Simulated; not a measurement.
# NiPt4: what a guessed cell relaxes into, part 2 of 3

Aim: relax a trial structure of NiPt4 and see where it ends.

DFT PBE, scalar-relativistic, plane waves, PAW. Earlier steps stand in the parts before.

**3. Full relaxation**

File input.yaml:

```yaml
crystal:
  lattice:
    - [2.7469605, 0.0, 0.0]
    - [-1.3734802, 2.3789375, 0.0]
    - [0.0, 0.0, 22.8772837]
  atoms:
    - { symbol: Ni, position: [0.3333333, 0.6666667, 0.25], spin: 0.98 }
    - { symbol: Ni, position: [0.6666667, 0.3333333, 0.75], spin: 0.98 }
    - { symbol: Pt, position: [0.3333333, 0.6666667, 0.052609] }
    - { symbol: Pt, position: [0.3333333, 0.6666667, 0.447391] }
    - { symbol: Pt, position: [0.6666667, 0.3333333, 0.947391] }
    - { symbol: Pt, position: [0.6666667, 0.3333333, 0.552609] }
    - { symbol: Pt, position: [0.3333333, 0.6666667, 0.841652], spin: 0.19 }
    - { symbol: Pt, position: [0.3333333, 0.6666667, 0.658348], spin: 0.19 }
    - { symbol: Pt, position: [0.6666667, 0.3333333, 0.158348], spin: 0.19 }
    - { symbol: Pt, position: [0.6666667, 0.3333333, 0.341652], spin: 0.19 }
basis:
  ecutwfc: 420
kpoints:
  mp_grid: { grid: [18, 18, 2] }
hamiltonian:
  xc: pbe
scf:
  occupations: { method: gaussian, width: 0.1 }
output:
  forces: true
  stress: true
  eigenvalues: true
  populations: true
  write_density: true
  write_potential: true
  elf: true
  volumetric_format: npy
magnetization:
  spin_polarized: true
relax:
  adjacent_minimum: "off"
  f_tol: 0.01
  max_steps: 80
  cell: { stress_tol: 0.05 }
```

Launch:

```console
$ dft run input.yaml --threads 4 --pin off --max-ram 8192MiB --backend cpu --events-out ev --progress --plain --runs-dir out
```

The log of the run:

```text
Warning: RAYON_NUM_THREADS=4 ignored (pool sized by the plan → 4); use --threads N
Engine: dft, x86_64-unknown-linux-gnu
Pseudopotentials: kind: paw
Pseudopotential: Ni, paw, valence charge 18, recommended cutoff 420 eV (normal), Ni.paw
Pseudopotential: Pt, paw, valence charge 18, recommended cutoff 420 eV (normal), Pt.paw
Functional definition: PBE
  parameter kappa = 0.804
  parameter beta = 0.06672455060314922
  exchange = pbe_x(kappa = kappa, mu = beta*pi^2/3)
  correlation = pbe_c(beta = beta)
Crystal: 10 atoms, lattice volume = 149.500 Å³
Basis set: ecut = 420 eV, 2939 PW (Γ), exchange–correlation on 40×40×320 points (8 copies of the dense FFT grid, shifted against one another)
Bands: 110, of which v1, the nominal top of the filled ones, is band 90 counted from 1 (89 counted from 0)
Symmetry: 24 space group operations
Space group: P63/mmc (ITA 194), of the structure as read, at distance tolerance 5.3e-5 Å
Magnetic group: BNS 194.263 (UNI 1493), of the structure as read, at distance tolerance 5.3e-5 Å
k-points: 74 of 648
Non-local potential: Ni, projectors of the file, l = 0: 3, l = 1: 2, l = 2: 3, l = 3: 1
Non-local potential: Pt, projectors of the file, l = 0: 3, l = 1: 2, l = 2: 2, l = 3: 1
PAW form: soft (Blöchl's): semilocal exchange-correlation on the pseudo side does not see the compensation charge
PAW one-centre angular grid: Ni, 590 points (default); XC on 64 Gauss nodes
PAW one-centre angular grid: Pt, 590 points (default); XC on 64 Gauss nodes
Initial density: superposition of atomic densities (chi_scale 0.1, normalization cell)
Starting moments: Σ|m| = 2.72 μB on 6 of 10 sites
Initial wavefunctions: pseudopotential atomic-orbital guess
Functional: x = pbe(κ = 0.804, μ = 0.2195149727645171), c = pbe(β = 0.06672455060314922)
SCF iter   1: F=—  HF=-111863.026668 eV  |F-HF|=—  |Δ(HF+E_count)|=         —  Δρ=5.84e-2 (↑4.90e-2 ↓5.84e-2)  dr2=5.47e1  dr2_m=6.89e-2  M=2.466 μB ∫|m|=2.552 μB  β_m=0.30  ethr=3.10e-3  ⟨swp⟩=5.1  Hψ=49591  notcnv=0  defer=552
Mixer restart at iter 1: flushing history
preconditioner: auto → Kerker (q_TF=auto, 2.814 Å⁻¹)  [metal: Δε(μ)=0.001 eV  Ē_g=8.655 eV  σ=0.100 eV  W_gap=0.00  n_scr=62 (ndim 8)  ℏωp=30.4 eV  f_vac=0.000  D(μ)=22.99/eV (n_scr^D=350)]
spin=Collinear: Kerker preconditioning applied to the charge; magnetization (m = ρ↑ − ρ↓) channel mixes plain (no charge-response kernel on spin).
SCF iter   2: F=—  HF=-111863.243159 eV  |F-HF|=—  |Δ(HF+E_count)|=   2.16e-1  Δρ=3.27e-2 (↑2.87e-2 ↓3.27e-2)  dr2=1.65e1  dr2_m=1.97e-2  M=2.542 μB ∫|m|=2.640 μB  β_m=0.46  ethr=3.10e-3  ⟨swp⟩=2.1  Hψ=24172  notcnv=0  defer=1551
SCF iter   3: F=—  HF=-111863.446962 eV  |F-HF|=—  |Δ(HF+E_count)|=   2.04e-1  Δρ=2.88e-2 (↑1.61e-2 ↓2.88e-2)  dr2=7.80e0  dr2_m=6.91e-2  M=2.409 μB ∫|m|=2.548 μB  β_m=0.47  ethr=3.10e-3  ⟨swp⟩=2.3  Hψ=25553  notcnv=0  defer=1572
SCF iter   4: F=—  HF=-111863.467516 eV  |F-HF|=—  |Δ(HF+E_count)|=   2.06e-2  Δρ=9.19e-3 (↑9.19e-3 ↓7.69e-3)  dr2=8.76e-1  dr2_m=6.00e-3  M=2.549 μB ∫|m|=2.704 μB  β_m=0.54  ethr=3.10e-3  ⟨swp⟩=2.0  Hψ=20860  notcnv=0  defer=1590
SCF iter   5: F=—  HF=-111863.270435 eV  |F-HF|=—  |Δ(HF+E_count)|=   1.97e-1  Δρ=5.50e-3 (↑4.36e-3 ↓5.50e-3)  dr2=9.23e-1  dr2_m=2.35e-3  M=2.577 μB ∫|m|=2.743 μB  β_m=0.59  ethr=4.87e-4  ⟨swp⟩=2.1  Hψ=22603  notcnv=0  defer=1581
SCF iter   6: F=—  HF=-111863.286315 eV  |F-HF|=—  |Δ(HF+E_count)|=   1.59e-2  Δρ=6.96e-3 (↑2.38e-3 ↓6.96e-3)  dr2=6.49e-2  dr2_m=1.39e-2  M=2.794 μB ∫|m|=2.957 μB  β_m=0.79  ethr=4.87e-4  ⟨swp⟩=1.3  Hψ=16512  notcnv=0  defer=1581
SCF iter   7: F=—  HF=-111863.332982 eV  |F-HF|=—  |Δ(HF+E_count)|=         —  Δρ=9.03e-3 (↑4.13e-3 ↓9.03e-3)  dr2=4.26e-2  dr2_m=5.55e-2  M=3.181 μB ∫|m|=3.364 μB  β_m=0.79  ethr=3.61e-5  ⟨swp⟩=2.1  Hψ=21769  notcnv=0  defer=1578
SCF iter   8: F=—  HF=-111863.334937 eV  |F-HF|=—  |Δ(HF+E_count)|=   1.96e-3  Δρ=2.02e-3 (↑2.02e-3 ↓1.99e-3)  dr2=3.22e-2  dr2_m=5.26e-4  M=3.193 μB ∫|m|=3.393 μB  β_m=0.80  ethr=2.37e-5  ⟨swp⟩=1.9  Hψ=19776  notcnv=0  defer=1575
SCF iter   9: F=—  HF=-111863.333520 eV  |F-HF|=—  |Δ(HF+E_count)|=   1.42e-3  Δρ=1.26e-3 (↑9.98e-4 ↓1.26e-3)  dr2=8.66e-3  dr2_m=1.58e-4  M=3.238 μB ∫|m|=3.446 μB  β_m=0.90  ethr=1.79e-5  ⟨swp⟩=1.1  Hψ=16800  notcnv=0  defer=1575
[... 8 lines left out ...]
SCF 1 converged in 17 iterations: F = -111863.333329 eV  dr2 = 1.13e-9
relax step   1: F+E_penalty+E_count = -111863.33332932 eV  Δ(F+E_penalty+E_count) = +0.000e0 eV  max|allowed force component| = 3.460e-4 eV/Å  Δτ_max = 0.0000 Å  P = -0.019 GPa  Ω = 149.500 Å³  (17 SCF iters, dr2 threshold 1.00e-7 eV, accepted)
Initial density: handed on by an earlier stage of this run
Starting moments: Σ|m| = 2.72 μB on 6 of 10 sites; this step starts from the density that it was given
Initial wavefunctions: pseudopotential atomic-orbital guess (no wavefunctions were taken with the density)
[... 2 lines left out ...]
eigensolver tolerance schedule: the retry pair's looser diagonalisation over-reported the residual by 177482.83 of it (diagonalisation noise at an unbounded share of the residual, at the tolerance the schedule requests for it); recorded, not acted on — ethr = c·dr2/N_el stays at c = 1.0e-1
preconditioner: auto → Kerker (q_TF=auto, 2.289 Å⁻¹)  [metal: Δε(μ)=0.001 eV  Ē_g=8.830 eV  σ=0.100 eV  W_gap=0.00  n_scr=16 (ndim 8)  ℏωp=30.4 eV  f_vac=0.000  D(μ)=20.92/eV (n_scr^D=312)]
spin=Collinear: Kerker preconditioning applied to the charge; magnetization (m = ρ↑ − ρ↓) channel mixes plain (no charge-response kernel on spin).
SCF iter   2: F=—  HF=-111863.333329 eV  |F-HF|=—  |Δ(HF+E_count)|=   1.11e-5  Δρ=8.09e-7 (↑6.34e-7 ↓8.09e-7)  dr2=2.34e-9  dr2_m=4.52e-11  M=3.328 μB ∫|m|=3.546 μB  β_m=0.30  ethr=1.04e-12  ⟨swp⟩=3.5  Hψ=43708  notcnv=0
SCF iter   3: F=—  HF=-111863.333329 eV  |F-HF|=—  |Δ(HF+E_count)|=  5.53e-10  Δρ=4.16e-7 (↑2.51e-7 ↓4.16e-7)  dr2=4.63e-10  dr2_m=3.54e-11  M=3.328 μB ∫|m|=3.546 μB  β_m=0.65  ethr=1.04e-12  ⟨swp⟩=2.0  Hψ=18907  notcnv=0
SCF iter   4: F=—  HF=-111863.333329 eV  |F-HF|=—  |Δ(HF+E_count)|=  1.31e-10  Δρ=1.44e-7 (↑1.26e-7 ↓1.44e-7)  dr2=1.17e-11  dr2_m=1.96e-11  M=3.328 μB ∫|m|=3.546 μB  β_m=0.82  ethr=1.00e-12  ⟨swp⟩=1.0  Hψ=16283  notcnv=0
SCF iter   5: F=—  HF=-111863.333329 eV  |F-HF|=—  |Δ(HF+E_count)|=  1.16e-10  Δρ=2.08e-7 (↑5.80e-8 ↓2.08e-7)  dr2=7.35e-11  dr2_m=1.67e-11  M=3.328 μB ∫|m|=3.546 μB  β_m=0.91  ethr=1.00e-12  ⟨swp⟩=1.0  Hψ=16280  notcnv=0  recentre
SCF iter   6: F=—  HF=-111863.333329 eV  |F-HF|=—  |Δ(HF+E_count)|=  2.91e-11  Δρ=1.04e-7 (↑9.02e-8 ↓1.04e-7)  dr2=2.40e-11  dr2_m=8.20e-12  M=3.328 μB ∫|m|=3.546 μB  β_m=0.96  ethr=1.00e-12  ⟨swp⟩=1.0  Hψ=16280  notcnv=0
SCF iter   7: F=—  HF=-111863.333329 eV  |F-HF|=—  |Δ(HF+E_count)|=  8.73e-11  Δρ=1.58e-7 (↑1.15e-7 ↓1.58e-7)  dr2=1.25e-10  dr2_m=4.53e-12  M=3.328 μB ∫|m|=3.546 μB  β_m=0.88  ethr=1.00e-12  ⟨swp⟩=1.0  Hψ=16280  notcnv=0  recentre
SCF iter   8: F=—  HF=-111863.333329 eV  |F-HF|=—  |Δ(HF+E_count)|=  1.46e-11  Δρ=1.36e-7 (↑1.01e-7 ↓1.36e-7)  dr2=6.15e-11  dr2_m=3.17e-12  M=3.328 μB ∫|m|=3.546 μB  β_m=0.87  ethr=1.00e-12  ⟨swp⟩=1.0  Hψ=16280  notcnv=0
SCF iter   9: F=—  HF=-111863.333329 eV  |F-HF|=—  |Δ(HF+E_count)|=    0.00e0  Δρ=3.19e-7 (↑5.56e-8 ↓3.19e-7)  dr2=2.59e-10  dr2_m=2.60e-11  M=3.328 μB ∫|m|=3.546 μB  β_m=0.94  ethr=1.00e-12  ⟨swp⟩=1.0  Hψ=16280  notcnv=0
SCF iter  10: F=—  HF=-111863.333329 eV  |F-HF|=—  |Δ(HF+E_count)|=  4.37e-11  Δρ=2.40e-8 (↑8.20e-9 ↓2.40e-8)  dr2=1.73e-12  dr2_m=1.28e-13  M=3.328 μB ∫|m|=3.546 μB  β_m=0.97  ethr=1.00e-12  ⟨swp⟩=3.1  Hψ=60187  notcnv=0
SCF iter  11: F=-111863.333329 eV  HF=-111863.333329 eV  |F-HF|=5.82e-11  |Δ(HF+E_count)|=  2.91e-11  Δρ=7.65e-8 (↑1.23e-8 ↓7.65e-8)  dr2=2.26e-11  dr2_m=1.69e-12  M=3.328 μB ∫|m|=3.546 μB  ethr=1.00e-12  ⟨swp⟩=3.0  Hψ=57822  notcnv=0
SCF 2 converged in 11 iterations: F = -111863.333329 eV  dr2 = 2.26e-11
relax step   2: F+E_penalty+E_count = -111863.33332932 eV  Δ(F+E_penalty+E_count) = -9.313e-10 eV  max|allowed force component| = 3.474e-4 eV/Å  Δτ_max = 0.0000 Å  P = -0.019 GPa  Ω = 149.500 Å³  stress off target by 2.83e-2 GPa  SCF on the basis re-selected at this cell (its energy is not comparable with the rows above)  (11 SCF iters)
basis re-selected at this cell: Δ(F+E_penalty+E_count) = -9.313e-10 eV, ΔP = +0.000 GPa vs the last step (what re-selecting the basis moved, of the pressure what is left beyond the Pulay correction that the steps carried, after the strain that the cell walked since its last selection, with what the two solves' SCF thresholds leave and, on support functions, any second-order correction that the steps lacked; it is no measure of the basis error at this ecutwfc). This SCF's stress stands 2.83e-2 GPa from its target on what of the cell is left free (relax.cell.stress_tol is 5.00e-2 GPa) and its largest allowed force component is 3.47e-4 eV/Å (relax.f_tol is 1.00e-2 eV/Å): within both
an SCF from ferrimagnetic starting moments (-0.98, 0.98, 0.00, 0.00, 0.00, 0.00, 0.19, 0.19, 0.19, 0.19 Bohr magnetons, atom by atom) was not made, so that it is not known whether that order lies lower: the deck asks for what bars it, or types moments that do (magnetization.spin_polarized, in the input reference, names some of the keys), or the run goes by scf.lower_state_search: light, the default, which as a rule tries one only behind a close that has lost an order of both signs, or on which an open d or half-filled 4f shell of a PAW file has lost a moment that was set nearer to Hund's than to what is left; or, under a Hubbard U, one that names an f shell that the input leaves bare beside given moments, or a larger moment for a shell of low spin that is given one. standard, with a start from the atoms, tries one behind each close (in a relaxation, ahead of its steps or at their end). To set out from that order, type those moments (crystal.atoms[].spin; where shells were raised to Hund's moment, beside crystal.symmetry.detect: false) under scf.lower_state_search: light. The bands of the close that named these starting moments, or of the one ahead of a search that led to it (under cold or Methfessel-Paxton smearing those of the Gaussian ahead of it) read a cost of +5.37 meV for the turn to them, carried on from a small turn (+5.37 by the pairs of d shells alone)
SCF converged after 11 iterations
Magnetization: 3.3282 μB (91.6641 up, 88.3359 down)
Absolute magnetization: 3.5464 μB (∫|ρ↑−ρ↓|, with the PAW one-centre terms)
Spin contamination: 0.1215 ħ² per cell (⟨S²⟩ above its minimum at these occupations)
Per-site moments (μB) at R_I (Å): [(0.919121924762741, 1.0844608109074236), (0.9191219247627417, 1.0844608109074234), (0.14071831150341535, 1.1331211881042471), (0.14071831150341527, 1.1331211881042471), (0.14071831150341543, 1.1331211881042471), (0.14071831150341593, 1.1331211881042471), (0.24913187992941496, 1.0844608109074234), (0.24913187992941518, 1.0844608109074252), (0.24913187992941582, 1.0844608109074236), (0.24913187992941577, 1.0844608109074247)]
Free energy (F): -111863.333329 eV
Harris-Foulkes:  -111863.333329 eV  (|F-HF|=5.82e-11)
Internal energy: -111863.228710 eV  (E = F + TS)
E sigma→0 (E₀):  -111863.281020 eV
Entropy (-TS):   -0.104619 eV (-10.462 meV/atom)
Fermi energy:    21.234151 eV
--- Per-component energies (eV) ---
  E_band       = -1767.145682
  E_kinetic    = 5658.709844
  E_local      = -20095.769019  (includes V_loc(G=0)·N_el)
  E_nonlocal   = 2875.943066
  E_hartree    = 7898.927406
  E_xc         = -2261.116752
  E_vxc        = -2637.721088  (∫ρ·V_xc dr)
  E_paw        = -78895.686898  (= ΣΔE_a)
  E_vpaw       = -3366.165469  (= ΣTr[D̂ρ^β])
  E_aug_tail   = 0.002533  (compensation charges beyond the density's cutoff)
  E_ewald      = -27044.238889
  E_smearing   = -0.104619  (= −TS)
  E_closure    = -0.000000  (closes the sum)
  Σ components = -111863.333329   (vs F -111863.333329, Δ=0.00e0)
--- Forces (eV/Å), atoms counted from 1 ---
  atom   1  Ni    -0.00000000     0.00000000     0.00000000
  atom   2  Ni     0.00000000    -0.00000000     0.00000000
  atom   3  Pt    -0.00000000     0.00000000    -0.00034744
  atom   4  Pt     0.00000000     0.00000000     0.00034744
  atom   5  Pt     0.00000000    -0.00000000     0.00034744
  atom   6  Pt     0.00000000    -0.00000000    -0.00034744
  atom   7  Pt     0.00000000     0.00000000    -0.00030442
  atom   8  Pt     0.00000000     0.00000000     0.00030442
  atom   9  Pt    -0.00000000    -0.00000000     0.00030442
  atom  10  Pt    -0.00000000    -0.00000000    -0.00030442
  max |Σ_I F_I| component: 1.85e-17 eV/Å
--- Stress (GPa, compression-positive) ---
       -0.028262      -0.000000       0.000000
        0.000000      -0.028262       0.000000
        0.000000       0.000000      -0.000871
  P = ⅓ Tr σ = -0.0191 GPa (-0.191 kbar)
--- Band table (eV; the first three rows and the last of 148) ---
  k-point 0 ↑: bands = ["-82.4068", "-82.4068", "-77.2851", "-77.2851", "-77.2851", "-77.2851", "-77.0868", "-77.0868", "-77.0775", "-77.0775", "-42.9610", "-42.9610", "-42.6807", "-42.6807", "-42.6807", "-42.6807", "-31.4880", "-31.4862", "-31.4755", "-31.4734", "-31.3575", "-31.3575", "-31.3575", "-31.3575", "-31.3574", "-31.3574", "-31.3574", "-31.3574", "-31.2583", "-31.2580", "-31.1839", "-31.1839", "-31.1839", "-31.1839", "-31.1649", "-31.1649", "-31.1649", "-31.1649", "-31.1090", "-31.1090", "11.5532", "11.7895", "12.0138", "12.5939", "13.0149", "13.4971", "13.8817", "13.9732", "15.1887", "15.2165", "17.0214", "17.0693", "17.1063", "17.4569", "17.5512", "17.5512", "17.5753", "17.5753", "17.6591", "17.6591", "17.6903", "17.6903", "17.7458", "17.7792", "17.7792", "17.7831", "17.7831", "17.9857", "17.9857", "17.9898", "17.9898", "18.6423", "18.8697", "18.9229", "18.9229", "18.9435", "18.9435", "19.1645", "19.1645", "19.2725", "19.2725", "19.3421", "19.6549", "19.7259", "19.7259", "19.9376", "19.9376", "20.1776", "20.1776", "20.3560", "20.3560", "20.5910", "20.5910", "20.6139", "20.6139", "20.8500", "20.8590", "20.8590", "20.8827", "20.8827", "26.3563", "28.0170", "28.7974", "31.9291", "32.1302", "34.6064", "35.2497", "35.8338", "36.2772", "36.6164"]
[... 3 lines left out ...]
--- Relaxed structure (1 steps of the walk, 1 accepted, 1 SCFs on fresh bases) ---
  F+E_penalty+E_count = -111863.33332932 eV   max|allowed force component| = 3.474e-4 eV/Å   (the final SCF, on the basis selected at the relaxed cell)
  cell:  # Å, volume = 149.4996 Å³
    - [2.746960456010296, -2.8867513543015115e-8, 0.0]
    - [-1.3734802030051478, 2.378937552529959, 0.0]
    - [0.0, 0.0, 22.8772837]
  atoms:
    - { symbol: Ni, position: [0.33333333333333337, 0.6666666666666666, 0.24999999999999997] }
    - { symbol: Ni, position: [0.6666666666666667, 0.3333333333333333, 0.75] }
    - { symbol: Pt, position: [0.33333333333333337, 0.6666666666666666, 0.052608999999999996] }
    - { symbol: Pt, position: [0.33333333333333337, 0.6666666666666666, 0.447391] }
    - { symbol: Pt, position: [0.6666666666666667, 0.3333333333333333, 0.947391] }
    - { symbol: Pt, position: [0.6666666666666667, 0.3333333333333333, 0.552609] }
    - { symbol: Pt, position: [0.33333333333333337, 0.6666666666666666, 0.841652] }
    - { symbol: Pt, position: [0.33333333333333337, 0.6666666666666666, 0.6583479999999999] }
    - { symbol: Pt, position: [0.6666666666666667, 0.3333333333333333, 0.158348] }
    - { symbol: Pt, position: [0.6666666666666667, 0.3333333333333333, 0.341652] }
--- Löwdin populations: 10 sites ---
  site symbol       q [e]    m [muB]
     0     Ni     17.5986     0.8937
     1     Ni     17.5986     0.8937
     2     Pt     17.8793     0.1421
     3     Pt     17.8793     0.1421
     4     Pt     17.8793     0.1421
     5     Pt     17.8793     0.1421
     6     Pt     17.9247     0.2660
     7     Pt     17.9247     0.2660
     8     Pt     17.9247     0.2660
     9     Pt     17.9247     0.2660
  spilling = 0.008814 (of n_electrons = 180.000000)
```

Wall time 3.7 min (4 threads of Intel Xeon Platinum 8259CL at 2.50GHz (Skylake/Cascade Lake), shared host); peak memory 2 GiB.

Step by step:

```
step  E - E(step 1) (eV/cell)  largest force component (eV/Å)  pressure (GPa)  volume (Å³)
   1                   0.0000                          0.0003           -0.02       149.50
   2                   0.0000                          0.0003           -0.02       149.50
```

Step 1 is the start. Step 2 repeats the geometry before it on a plane-wave basis chosen anew for that cell, so its energy need not be comparable with the rows above.

|  | before | after | change |
| --- | --- | --- | --- |
| a (Å) | 2.747 | 2.747 | 0.0 % |
| b (Å) | 2.747 | 2.747 | 0.0 % |
| c (Å) | 22.877 | 22.877 | 0.0 % |
| volume (Å³/atom) | 14.95 | 14.95 | 0.0 % |
| shortest distance (Å) | 2.629 | 2.629 | 0.0 % |
| space group (0.01 Å) | P6_3/mmc | P6_3/mmc | same |

Forces and stress were held to the start's 24 operations: a distortion of lower symmetry was not tested.

Per atom:

| atom | moment in the atom's sphere (μB) | Löwdin electrons |
| --- | --- | --- |
| Ni1 | 0.92 | 17.60 |
| Ni2 | 0.92 | 17.60 |
| Pt3 | 0.14 | 17.88 |
| Pt4 | 0.14 | 17.88 |
| Pt5 | 0.14 | 17.88 |
| Pt6 | 0.14 | 17.88 |
| Pt7 | 0.25 | 17.92 |
| Pt8 | 0.25 | 17.92 |
| Pt9 | 0.25 | 17.92 |
| Pt10 | 0.25 | 17.92 |

The Löwdin counts miss 1.59 of the 180 electrons, which the atomic orbitals do not span, so they are no charges.

Density in a lattice plane of the grid's cell (edges 2.75 and 22.88 Å, at 0.333 of the third edge), which holds Ni and Pt.

Ten even steps from ' ' (0.18 e/Å³) to '@' (48.79 e/Å³):
```
      ..::..
            
            
            
      ::@@::
            
            
            
      ..::..
            
            
            
      ..::..
            
            
            
      ..::..
            
            
            
```
Columns run along the first of these edges and rows up along the second, over one cell in 6 and 20 even steps from the bottom left corner. Atoms in the plane (fractional): Ni at (0.67, 0.75), Pt at (0.67, 0.95), Pt at (0.67, 0.55), Pt at (0.67, 0.16), Pt at (0.67, 0.34).

ELF in the same plane.

Ten even steps from ' ' (0.18) to '@' (0.67):
```
--::--@@@@@@
      ......
--++--......
::..::..    
      ==@@==
::::::      
--++--......
      ......
--::--@@@@@@
      ......
--++--......
            
--::--@@@@@@
::..::------
        ..  
::..::::--::
--::--@@@@@@
            
--++--......
      ..  ..
```
Columns run along the first of these edges and rows up along the second, over one cell in 6 and 20 even steps from the bottom left corner. Atoms in the plane (fractional): Ni at (0.67, 0.75), Pt at (0.67, 0.95), Pt at (0.67, 0.55), Pt at (0.67, 0.16), Pt at (0.67, 0.34).

Both are smooth fields of the valence electrons: close to the nuclei they are not physical.

Spin density (up less down) in a lattice plane of the grid's cell (edges 2.75 and 22.88 Å, at 0.333 of the third edge), which holds Ni and Pt.

Ten even steps from ' ' (-0.01 e/Å³) to '@' (3.01 e/Å³):
```
            
            
            
            
      ..@@::
            
            
            
            
            
            
            
            
            
            
            
            
            
            
            
```
Columns run along the first of these edges and rows up along the second, over one cell in 6 and 20 even steps from the bottom left corner. Atoms in the plane (fractional): Ni at (0.67, 0.75), Pt at (0.67, 0.95), Pt at (0.67, 0.55), Pt at (0.67, 0.16), Pt at (0.67, 0.34).

[end of part 2 of 3]
